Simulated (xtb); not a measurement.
# SiN2H4F (SMILES N[Si](N)F) at GFN1-xTB

What is the vertical electron affinity of SiN2H4F at GFN1-xTB? 

Program for the calculation: xtb 6.7.1.

7 further runs of the same task are left out: 7 set aside as unsound or not needed.

## Step 1: Starting point

SiN2H4F: 8 atoms, total charge 0, spin state doublet. As SMILES, `N[Si](N)F`. Geometry: relaxed at PBE0-D4/def2-TZVP. This is one conformer, not always the lowest.

Bond lengths: N1–Si2 1.712 Å, Si2–N3 1.701 Å, Si2–F4 1.611 Å, N1–H5 1.008 Å, N1–H6 1.008 Å, N3–H7 1.005 Å, N3–H8 1.009 Å. Angles: N1–Si2–N3 106.6°, N1–Si2–F4 103.4°, N3–Si2–F4 115.9°, Si2–N1–H5 119.3°, Si2–N1–H6 119.1°, Si2–N3–H7 121.7°, Si2–N3–H8 121.3°, H5–N1–H6 111.5°, H7–N3–H8 112.7°.

## Step 2: Energy and gradient at GFN1-xTB

Contents of geom.xyz:

```xyz
8

N     -0.81490000     1.03150000    -0.35990000
Si     0.51720000    -0.02070000    -0.58130000
N      0.78030000    -0.79330000     0.91070000
F      0.04530000    -0.97120000    -1.79400000
H     -1.33170000     1.34890000    -1.16500000
H     -0.76380000     1.74470000     0.35020000
H      1.64860000    -1.25480000     1.12050000
H      0.01110000    -1.14230000     1.46320000
```

On the command line:

```console
$ xtb geom.xyz --gfn 1 --grad -u 1 > out.txt
```

Log:

```text
* xtb version 6.7.1
[...]
          :  # basis functions                  30          :
[...]
          :  # electrons                        25          :
[...]
          :  Hamiltonian                  GFN1-xTB          :
[...]
          :  net charge                          0          :
          :  unpaired electrons                  1          :
[...]
   *** convergence criteria satisfied after 10 iterations ***
[...]
         ::                     SUMMARY                     ::
         :::::::::::::::::::::::::::::::::::::::::::::::::::::
         :: total energy             -15.629781389345 Eh    ::
         :: gradient norm              0.028504028891 Eh/a0 ::
         :: HOMO-LUMO gap              4.964384399648 eV    ::
         ::.................................................::
         :: SCC energy               -15.749188137302 Eh    ::
         :: -> electrostatic           0.049384148002 Eh    ::
         :: repulsion energy           0.121533295975 Eh    ::
         :: dispersion energy         -0.002126548018 Eh    ::
         :: halogen bond corr.         0.000000000000 Eh    ::
         :: add. restraining           0.000000000000 Eh    ::
         :: total charge               0.000000000000 e     ::
         :::::::::::::::::::::::::::::::::::::::::::::::::::::
[...]
        13        1.0000           -0.3069434              -8.3524 (HOMO)
        14                         -0.1245056              -3.3880 (LUMO)
[...]
     #   Z sym  total        # sym  WBO       # sym  WBO       # sym  WBO
 ---------------------------------------------------------------------------
     1   7 N    3.232 --     2 Si   1.335     6 H    0.925     5 H    0.919
     2  14 Si   4.031 --     1 N    1.335     3 N    1.306     4 F    1.211
     3   7 N    3.192 --     2 Si   1.306     7 H    0.920     8 H    0.905
     4   9 F    1.273 --     2 Si   1.211
     5   1 H    0.972 --     1 N    0.919
     6   1 H    0.977 --     1 N    0.925
     7   1 H    0.982 --     3 N    0.920
     8   1 H    0.962 --     3 N    0.905
 ---------------------------------------------------------------------------
[...]
          | TOTAL ENERGY              -15.629781389345 Eh   |
          | GRADIENT NORM               0.028504028891 Eh/α |
          | HOMO-LUMO GAP               4.964384399648 eV   |
           -------------------------------------------------
[...]
```

Standard error:

```text
normal termination of xtb
```

It took 0.034 s on 1 thread of Intel Xeon 6975P-C (Granite Rapids), shared host.

## Step 3: The singlet anion, same level

Contents of start.xyz:

```xyz
8
start
N     -0.814900     1.031500    -0.359900
Si     0.517200    -0.020700    -0.581300
N      0.780300    -0.793300     0.910700
F      0.045300    -0.971200    -1.794000
H     -1.331700     1.348900    -1.165000
H     -0.763800     1.744700     0.350200
H      1.648600    -1.254800     1.120500
H      0.011100    -1.142300     1.463200
```

On the command line:

```console
$ xtb --gfn 1 --chrg -1 --grad -- start.xyz | tee xtb.out
```

Log:

```text
* xtb version 6.7.1
[...]
          :  # basis functions                  30          :
[...]
          :  # electrons                        26          :
[...]
          :  Hamiltonian                  GFN1-xTB          :
[...]
          :  net charge                         -1          :
          :  unpaired electrons                  0          :
[...]
   *** convergence criteria satisfied after 10 iterations ***
[...]
         ::                     SUMMARY                     ::
         :::::::::::::::::::::::::::::::::::::::::::::::::::::
         :: total energy             -15.818032012552 Eh    ::
         :: gradient norm              0.114766777937 Eh/a0 ::
         :: HOMO-LUMO gap              4.432865514458 eV    ::
         ::.................................................::
         :: SCC energy               -15.937438760509 Eh    ::
         :: -> electrostatic           0.185017529809 Eh    ::
         :: repulsion energy           0.121533295975 Eh    ::
         :: dispersion energy         -0.002126548018 Eh    ::
         :: halogen bond corr.         0.000000000000 Eh    ::
         :: add. restraining           0.000000000000 Eh    ::
         :: total charge              -1.000000000000 e     ::
         :::::::::::::::::::::::::::::::::::::::::::::::::::::
[...]
        13        2.0000           -0.0821997              -2.2368 (HOMO)
        14                          0.0807051               2.1961 (LUMO)
[...]
     #   Z sym  total        # sym  WBO       # sym  WBO       # sym  WBO
 ---------------------------------------------------------------------------
     1   7 N    3.125 --     2 Si   1.187     6 H    0.953     5 H    0.950
     2  14 Si   3.745 --     3 N    1.206     1 N    1.187     4 F    1.127
     3   7 N    3.142 --     2 Si   1.206     7 H    0.949     8 H    0.944
     4   9 F    1.178 --     2 Si   1.127
     5   1 H    1.016 --     1 N    0.950
     6   1 H    1.022 --     1 N    0.953
     7   1 H    1.046 --     3 N    0.949
     8   1 H    0.995 --     3 N    0.944
 ---------------------------------------------------------------------------
[...]
          | TOTAL ENERGY              -15.818032012552 Eh   |
          | GRADIENT NORM               0.114766777937 Eh/α |
          | HOMO-LUMO GAP               4.432865514458 eV   |
           -------------------------------------------------
[...]
```

Standard error:

```text
normal termination of xtb
```

It took 0.021 s on 1 thread of Intel Xeon 6975P-C (Granite Rapids), shared host.

## Step 4: Summary of results

Level: GFN1-xTB.

| quantity | value |
| --- | --- |
| doublet SiN2H4F: total energy | -15.62978 Eh |
| doublet SiN2H4F: dipole moment | 2.23 D |
| doublet SiN2H4F: HOMO energy (partly filled) | -8.35 eV |
| doublet SiN2H4F: LUMO energy | -3.39 eV |
| doublet SiN2H4F: dispersion energy | -5.58 kJ/mol |
| doublet SiN2H4F: largest force on an atom | 1.146 eV/Å |
| singlet anion: total energy | -15.81803 Eh |
| singlet anion: HOMO energy | -2.24 eV |
| singlet anion: LUMO energy | 2.20 eV |
| singlet anion: HOMO–LUMO gap | 4.43 eV |
| singlet anion: dispersion energy | -5.58 kJ/mol |
| singlet anion: largest force on an atom | 4.852 eV/Å |
| vertical electron affinity (to the singlet anion) | 5.123 eV |

**Reading.** At fixed nuclei the extra electron is bound by 5.12 eV (118 kcal/mol). The largest force (doublet SiN2H4F) is 1.15 eV/Å: the shape isn't a stationary point for this species at this level. A minimal valence basis can't be trusted even for the sign of an electron affinity. No empirical shift is applied, and without it xTB methods put this difference several eV too high.
